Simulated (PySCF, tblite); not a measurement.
**C6H13BOS: geometry, infrared bands and NMR shifts**

Aim: predict the infrared bands and NMR shifts of C6H13BOS (`CCCCB1OCCS1`).

Computed with tblite 0.8.0 and PySCF 2.14.0, with density-fitted response routines of our own, on a single molecule in the gas phase. Atoms are numbered from 0 throughout.

## (1) The starting structure

22 atoms, charge 0, multiplicity 1; geometry from: force field or distance geometry start.

Bonds of the start (Å): C0–C1 1.51, C1–C2 1.51, C2–C3 1.50, C3–B4 1.57, B4–O5 1.49, O5–C6 1.38, C6–C7 1.50, C7–S8 1.82, S8–B4 1.91, C0–H9 1.11, C0–H10 1.12, C0–H11 1.11, C1–H12 1.09, C1–H13 1.13, C2–H14 1.11, C2–H15 1.13, C3–H16 1.13, C3–H17 1.10, C6–H18 1.12, C6–H19 1.11, C7–H20 1.12, C7–H21 1.10.

## (2) Relaxing the molecule with GFN2-xTB

The job: settings as JSON, then the geometry in Å.

```
{"job": {"kind": "relax", "xc": "GFN2-xTB", "basis": "xTB"}, "charge": 0, "multiplicity": 1}
C     -3.503500     0.368000    -0.199400
C     -2.097400    -0.147000    -0.406900
C     -1.377600    -0.432900     0.892000
C      0.007200    -0.933800     0.598000
B      0.770800     0.182500    -0.202100
O      1.655500    -0.023500    -1.380800
C      2.933700    -0.179900    -0.878700
C      3.373800     1.049900    -0.135800
S      1.820800     1.505500     0.692600
H     -4.137500     0.163000    -1.091100
H     -3.938100    -0.181800     0.675800
H     -3.529900     1.456500     0.020900
H     -1.554200     0.627300    -0.942600
H     -2.139500    -1.089900    -1.020800
H     -1.941200    -1.101900     1.579700
H     -1.298400     0.542000     1.460900
H      0.547400    -1.049200     1.588200
H     -0.047400    -1.913700     0.092100
H      2.948100    -1.115400    -0.264800
H      3.619300    -0.283700    -1.751000
H      4.101500     0.721500     0.645900
H      3.776200     1.856000    -0.774500
```

The run is started by

```sh
$ OMP_NUM_THREADS=1 python probes_run.py task.json out
```

One launch serves the whole session: the jobs run in the order shown.

Standard output:

```text
step      E/eV     max force
  0    -762.61840    3.890
  1    -763.04695    2.150
  2    -763.22236    1.218
  3    -763.30959    1.058
  4    -763.40189    0.496
  5    -763.42705    0.531
  6    -763.50339    0.587
  7    -763.55139    0.567
  8    -763.60666    0.467
  9    -763.64610    0.468
 10    -763.69207    0.478
 11    -763.74708    0.667
 12    -763.82484    0.858
 13    -763.91123    0.797
 14    -763.99240    0.532
 15    -764.05212    0.467
 16    -764.09308    0.537
 17    -764.11651    0.520
 18    -764.14509    0.321
 19    -764.16547    0.277
 20    -764.18191    0.289
 21    -764.19749    0.274
 22    -764.20916    0.238
 23    -764.21745    0.197
 24    -764.22449    0.164
 25    -764.23252    0.186
 26    -764.24017    0.166
 27    -764.24658    0.192
 28    -764.25242    0.191
 29    -764.25846    0.189
 30    -764.26431    0.169
 31    -764.26937    0.189
 32    -764.27422    0.171
 33    -764.28035    0.173
 34    -764.28822    0.206
 35    -764.29628    0.203
 36    -764.30301    0.167
 37    -764.30868    0.171
 38    -764.31455    0.169
 39    -764.32081    0.164
 40    -764.32508    0.123
 41    -764.32726    0.166
 42    -764.32992    0.098
 43    -764.33184    0.062
 44    -764.33311    0.062
 45    -764.33417    0.065
 46    -764.33502    0.065
 47    -764.33604    0.066
 48    -764.33730    0.070
 49    -764.33876    0.084
 50    -764.34022    0.073
 51    -764.34154    0.067
 52    -764.34272    0.067
 53    -764.34384    0.074
 54    -764.34498    0.080
 55    -764.34616    0.073
 56    -764.34738    0.065
 57    -764.34865    0.077
 58    -764.35007    0.099
 59    -764.35176    0.121
 60    -764.35380    0.145
 61    -764.35608    0.131
 62    -764.35839    0.109
 63    -764.36048    0.097
 64    -764.36219    0.080
 65    -764.36367    0.079
 66    -764.36519    0.120
 67    -764.36701    0.145
 68    -764.36921    0.129
 69    -764.37159    0.101
 70    -764.37388    0.108
 71    -764.37600    0.229
 72    -764.37884    0.165
 73    -764.38262    0.096
 74    -764.38614    0.100
 75    -764.38789    0.095
 76    -764.38933    0.078
 77    -764.39020    0.073
 78    -764.39106    0.061
 79    -764.39183    0.052
 80    -764.39243    0.058
 81    -764.39293    0.056
 82    -764.39339    0.046
 83    -764.39367    0.035
 84    -764.39383    0.024
 85    -764.39394    0.022
 86    -764.39406    0.021
 87    -764.39419    0.025
 88    -764.39433    0.029
 89    -764.39451    0.039
 90    -764.39473    0.044
 91    -764.39497    0.039
 92    -764.39522    0.034
 93    -764.39546    0.032
 94    -764.39568    0.031
 95    -764.39590    0.032
 96    -764.39609    0.036
 97    -764.39623    0.029
 98    -764.39634    0.020
 99    -764.39642    0.017
100    -764.39648    0.016
101    -764.39653    0.014
102    -764.39658    0.016
103    -764.39665    0.023
104    -764.39676    0.031
105    -764.39693    0.031
106    -764.39715    0.033
107    -764.39737    0.030
108    -764.39757    0.035
109    -764.39776    0.039
110    -764.39797    0.040
111    -764.39822    0.036
112    -764.39847    0.030
113    -764.39869    0.025
114    -764.39885    0.021
115    -764.39896    0.017
116    -764.39902    0.012
117    -764.39904    0.008
```

Along the way: (not every step is listed)

```
step  energy from step 0 (eV)  largest force (eV/Å)
   0                   0.0000                3.8901
   1                  -0.4286                2.1501
   2                  -0.6040                1.2175
   3                  -0.6912                1.0584
   4                  -0.7835                0.4959
   5                  -0.8087                0.5312
   6                  -0.8850                0.5871
   7                  -0.9330                0.5671
   8                  -0.9883                0.4673
  18                  -1.5267                0.3208
  28                  -1.6340                0.1905
  38                  -1.6962                0.1693
  48                  -1.7189                0.0703
  58                  -1.7317                0.0987
  68                  -1.7508                0.1294
  78                  -1.7727                0.0608
  88                  -1.7759                0.0294
  98                  -1.7779                0.0196
 108                  -1.7792                0.0352
 112                  -1.7801                0.0300
 113                  -1.7803                0.0253
 114                  -1.7805                0.0209
 115                  -1.7806                0.0173
 116                  -1.7806                0.0122
 117                  -1.7806                0.0075
```

Close pairs (by a distance rule), those that changed most:

```
  bond  before (Å)  after (Å)  change (Å)
 B4–O5       1.488      1.338      -0.150
 B4–S8       1.911      1.817      -0.094
C3–H16       1.134      1.094      -0.040
C2–H15       1.132      1.092      -0.039
C1–H13       1.126      1.093      -0.033
C0–H10       1.121      1.088      -0.033
 C2–C3       1.502      1.534      +0.033
 C6–C7       1.503      1.534      +0.032
```

The next job starts from the end point, and lists it.

## (3) Vibrational analysis with GFN2-xTB

The job: settings as JSON, then the geometry in Å.

```
{"job": {"kind": "ir", "xc": "GFN2-xTB", "basis": "xTB"}, "charge": 0, "multiplicity": 1}
C     -3.274276     0.653677    -0.315530
C     -1.967982    -0.124807    -0.407658
C     -1.421137    -0.478893     0.972625
C     -0.103717    -1.260243     0.885328
B      1.105398    -0.434861     0.279309
O      2.060269    -0.998723    -0.469308
C      3.061213    -0.152262    -0.988328
C      3.012586     1.219609    -0.303114
S      1.391317     1.340397     0.539927
H     -3.656634     0.882051    -1.307645
H     -4.026201     0.075707     0.217957
H     -3.119205     1.589124     0.216876
H     -1.225584     0.472434    -0.941354
H     -2.128426    -1.043121    -0.977639
H     -2.163542    -1.074055     1.509544
H     -1.252308     0.440838     1.537116
H      0.168209    -1.583031     1.894603
H     -0.262966    -2.172754     0.307056
H      4.029184    -0.638844    -0.834268
H      2.884954    -0.056194    -2.066701
H      3.782595     1.323767     0.461286
H      3.095842     2.039569    -1.012500
```

Standard output:

```text
mode    cm-1     km/mol
  1      21.6      1.56
  2      54.8      0.53
  3      69.5      0.71
  4      83.4      0.15
  5     144.6      0.55
  6     172.4      2.61
  7     232.6      0.08
  8     263.3      1.16
  9     288.6      0.65
 10     399.0     19.19
 11     438.1      1.74
 12     503.7      7.81
 13     569.1      8.03
 14     602.0      2.47
 15     738.2      1.68
 16     779.9     23.61
 17     806.6     32.69
 18     826.6      0.69
 19     890.7     32.77
 20     925.1     22.72
 21     958.7    100.06
 22     983.9     37.72
 23    1006.8     24.38
 24    1039.3     15.85
 25    1061.0      9.77
 26    1081.6     31.79
 27    1097.6     30.52
 28    1123.9      0.86
 29    1147.9      1.78
 30    1188.9      7.33
 31    1191.6      4.58
 32    1227.8      7.27
 33    1232.2      6.46
 34    1246.5    133.78
 35    1281.8      2.98
 36    1305.8      1.54
 37    1309.6      5.85
 38    1342.9    121.50
 39    1370.3      0.11
 40    1414.4      1.32
 41    1451.8      1.38
 42    1473.3      4.49
 43    1478.2      1.38
 44    1492.9      0.72
 45    1495.1      1.44
 46    1504.0      2.38
 47    1506.6      2.02
 48    2912.5     27.01
 49    2949.4     31.36
 50    2950.3     25.11
 51    2959.0      7.96
 52    2969.3     55.71
 53    2978.5     10.03
 54    2983.0     56.43
 55    2983.9     16.01
 56    2987.2     82.99
 57    3018.1      8.55
 58    3029.0     60.10
 59    3035.1     53.38
 60    3040.0     29.79
```

Which atoms move in the most intense modes:

```
cm⁻¹  km/mol                                 atoms
 959   100.1             C6 17 %, B4 17 %, O5 14 %
1246   133.8            B4 33 %, H19 17 %, O5 13 %
1343   121.5  H19 22 %, B4 22 %, O5 14 %, H18 13 %
2969    55.7                    H13 49 %, H14 34 %
2983    56.4          H12 50 %, H17 17 %, H13 11 %
2987    83.0                    H17 50 %, H15 26 %
3029    60.1                              H10 84 %
3035    53.4                     H9 68 %, H11 22 %
```

## (4) NMR shieldings: PBE0/pcSseg-1

Settings changed since step 3:

```diff
@@ -1,2 +1,2 @@
-{"job": {"kind": "ir", "xc": "GFN2-xTB", "basis": "xTB"}, "charge": 0, "multiplicity": 1}
+{"job": {"kind": "nmr", "xc": "PBE0", "basis": "pcSseg-1"}, "charge": 0, "multiplicity": 1}
 C     -3.274276     0.653677    -0.315530
```

Method: GIAO PBE0/pcSseg-1 NMR shielding, non-relativistic, gas phase.

Standard output:

```text
coarse grid: 18376 points
cycle   1  E = -734.0589028382  dE =  1.062e+00  |g| = 6.539e-01  |ddm| = 4.079e+00
cycle   2  E = -733.9789948571  dE =  7.991e-02  |g| = 9.364e-01  |ddm| = 1.273e+00
cycle   3  E = -734.1483140200  dE = -1.693e-01  |g| = 1.278e-01  |ddm| = 7.982e-01
cycle   4  E = -734.1515730996  dE = -3.259e-03  |g| = 3.739e-02  |ddm| = 1.328e-01
cycle   5  E = -734.1518860939  dE = -3.130e-04  |g| = 7.724e-03  |ddm| = 3.583e-02
cycle   6  E = -734.1518989241  dE = -1.283e-05  |g| = 2.982e-03  |ddm| = 9.439e-03
cycle   7  E = -734.1519009736  dE = -2.049e-06  |g| = 5.802e-04  |ddm| = 2.888e-03
final grid: 171248 points
cycle   8  E = -734.2181422981  dE = -5.023e-05  |g| = 1.324e-02  |ddm| = 3.515e-02
cycle   9  E = -734.2181133585  dE =  2.894e-05  |g| = 1.791e-02  |ddm| = 2.256e-02
cycle  10  E = -734.2181812166  dE = -6.786e-05  |g| = 1.759e-03  |ddm| = 1.292e-02
cycle  11  E = -734.2181818260  dE = -6.094e-07  |g| = 2.661e-04  |ddm| = 1.520e-03
cycle  12  E = -734.2181818402  dE = -1.414e-08  |g| = 9.905e-05  |ddm| = 3.670e-04
cycle  13  E = -734.2181818426  dE = -2.387e-09  |g| = 2.952e-05  |ddm| = 1.234e-04
cycle  14  E = -734.2181818428  dE = -2.083e-10  |g| = 5.348e-06  |ddm| = 2.785e-05
converged SCF energy = -734.2181818428

GIAO shielding tensors (ppm)
atom      isotropic    diamagn.    paramagn.     s11        s22        s33       span
  0 C      169.607     244.874     -75.267    157.902    162.645    188.274     30.372
  1 C      157.185     249.459     -92.274    144.110    154.996    172.449     28.340
  2 C      153.661     251.092     -97.431    143.637    150.558    166.790     23.153
  3 C      166.141     251.713     -85.572    154.145    162.082    182.197     28.051
  4 B       50.607     194.182    -143.575     13.553     60.408     77.860     64.307
  5 O      149.070     394.699    -245.629     -1.443    223.395    225.258    226.702
  6 C      111.975     241.537    -129.563     61.232    109.027    165.665    104.433
  7 C      152.131     254.467    -102.335    114.116    167.361    174.916     60.800
  8 S      529.665    1060.744    -531.079    396.387    466.987    725.621    329.234
  9 H       30.545      27.793       2.752     25.815     27.726     38.093     12.278
 10 H       30.829      28.023       2.807     26.529     28.747     37.211     10.682
 11 H       30.800      29.431       1.369     26.375     29.701     36.325      9.950
 12 H       30.355      34.118      -3.763     24.863     30.874     35.329     10.466
 13 H       30.656      32.765      -2.109     25.731     30.853     35.384      9.653
 14 H       30.218      32.446      -2.228     25.059     29.668     35.928     10.869
 15 H       30.401      34.326      -3.925     26.691     31.150     33.363      6.673
 16 H       30.466      31.124      -0.658     25.735     28.386     37.276     11.541
 17 H       30.533      32.843      -2.310     26.045     29.995     35.559      9.513
 18 H       26.975      26.411       0.564     21.958     26.261     32.704     10.747
 19 H       27.179      28.653      -1.474     22.015     26.378     33.144     11.129
 20 H       28.531      29.514      -0.983     22.515     26.352     36.725     14.210
 21 H       28.661      30.272      -1.612     23.585     26.396     36.001     12.417
```

Run time: 75 s. Hardware: 1 thread of Arm Neoverse N1, shared host; peak memory 1.1 GiB.

Shifts follow as δ = σ(reference) − σ, with reference shieldings (ppm) from runs at the same level and on the same kind of geometry: ¹H TMS 31.72, ¹³C TMS 186.9, ¹⁷O H2O 336.1, ¹¹B BF3·OEt2 100.1, ³³S CS2 504. The references are single molecules in the gas phase, so shifts against H2O, NH3, PH3, H3PO4 or CFCl3 are not on the usual liquid scales and can be off by tens of ppm. Atoms listed in one row are averaged.

```
       atoms                                    environment  σ (ppm)  δ (ppm)  δ scaled to CDCl3
          C6                            sp3 CH2 bonded to O    112.0     75.0               71.2
          C7                            sp3 CH2 bonded to S    152.1     34.8               27.6
          C2                                        sp3 CH2    153.7     33.3               30.6
          C1                                        sp3 CH2    157.2     29.7               27.1
          C3                            sp3 CH2 bonded to B    166.1     20.8               18.4
          C0                                  methyl carbon    169.6     17.3               15.0
    H18, H19             hydrogen on an sp3 CH2 bonded to O    27.08     4.64               4.48
    H20, H21             hydrogen on an sp3 CH2 bonded to S    28.60     3.12               3.05
    H14, H15                         hydrogen on an sp3 CH2    30.31     1.41               1.43
    H16, H17             hydrogen on an sp3 CH2 bonded to B    30.50     1.22               1.25
    H12, H13                         hydrogen on an sp3 CH2    30.51     1.21               1.25
H9, H10, H11                    hydrogen on a methyl carbon    30.72     0.99               1.04
          B4  boron bonded to C, O, S, in a 5-membered ring     50.6     49.5                  –
          O5    oxygen bonded to C, B, in a 5-membered ring    149.1    187.0                  –
          S8    sulfur bonded to C, B, in a 5-membered ring      530      -26                  –
```

The scaled column applies a straight-line fit of computed shieldings to shifts measured in CDCl3, with any fitted terms for Cl, Br or S neighbours (root-mean-square error 0.16 ppm for H, 1.9 ppm for C).

The run also stored atomic charges by several schemes (e):

```
atoms  Mulliken    IAO  Hirshfeld  ESP fit
   C0     -0.26  -0.42      -0.12    -0.52
   C1     -0.30  -0.25      -0.07     0.32
   C2     -0.26  -0.24      -0.07     0.07
   C3     -0.40  -0.41      -0.15    -0.63
   B4      0.54   0.23       0.17     0.54
   O5     -0.46  -0.37      -0.17    -0.38
   C6      0.08  -0.06       0.02    -0.04
   C7     -0.36  -0.36      -0.07     0.02
   S8     -0.22   0.01      -0.05    -0.31
```

Mayer bond orders: C0–C1 1.07, C1–C2 1.03, C2–C3 1.07, C3–B4 0.98, B4–O5 1.24, O5–C6 0.89, C6–C7 1.01, C7–S8 1.02, S8–B4 1.06.

Ring of atoms B4, O5, C6, C7, S8: NICS(0) -6.3, NICS(1) -3.5, NICS(1)zz -3.6 ppm (means of both faces).

## (5) What came out

| quantity | value |
| --- | --- |
| strongest single infrared mode (GFN2-xTB) | 1246 cm⁻¹, 134 km/mol |
| zero-point energy (GFN2-xTB) | 116.7 kcal/mol |
| ¹³C shifts against TMS (PBE0/pcSseg-1) | 75.0, 34.8, 33.3, 29.7, 20.8, 17.3 ppm |
| ¹H shifts against TMS (PBE0/pcSseg-1, means over atoms taken as alike) | 4.64, 3.12, 1.41, 1.22, 1.21, 0.99 ppm |
| ¹¹B shifts against BF3·OEt2 (PBE0/pcSseg-1) | 49.5 ppm |
| ¹⁷O shifts against H2O (PBE0/pcSseg-1) | 187.0 ppm |
| ³³S shifts against CS2 (PBE0/pcSseg-1) | -26 ppm |

**Reading.** The optimisation took 117 steps and gained 1.781 eV; among the close pairs (by a distance rule), B4–O5 changed most, from 1.488 to 1.338 Å. All 60 modes are real, so the xTB geometry is a minimum. The strongest single mode, at 1246 cm⁻¹, is spread over several atoms, B4, H19, O5 among them. GFN2-xTB is a fitted tight-binding method: band positions and strengths are rough. Its intensities can rank the bands wrongly. The most deshielded carbon is C6 (sp3 CH2 bonded to O), at 75.0 ppm: deshielded by the electronegative neighbour. The most deshielded hydrogen is H18, H19 (mean) (hydrogen on an sp3 CH2 bonded to O), at 4.64 ppm: its carbon carries O, which withdraws density. At PBE0/pcSseg-1: Shielding is most anisotropic at S8 (span 329 ppm, paramagnetic term -531 ppm).
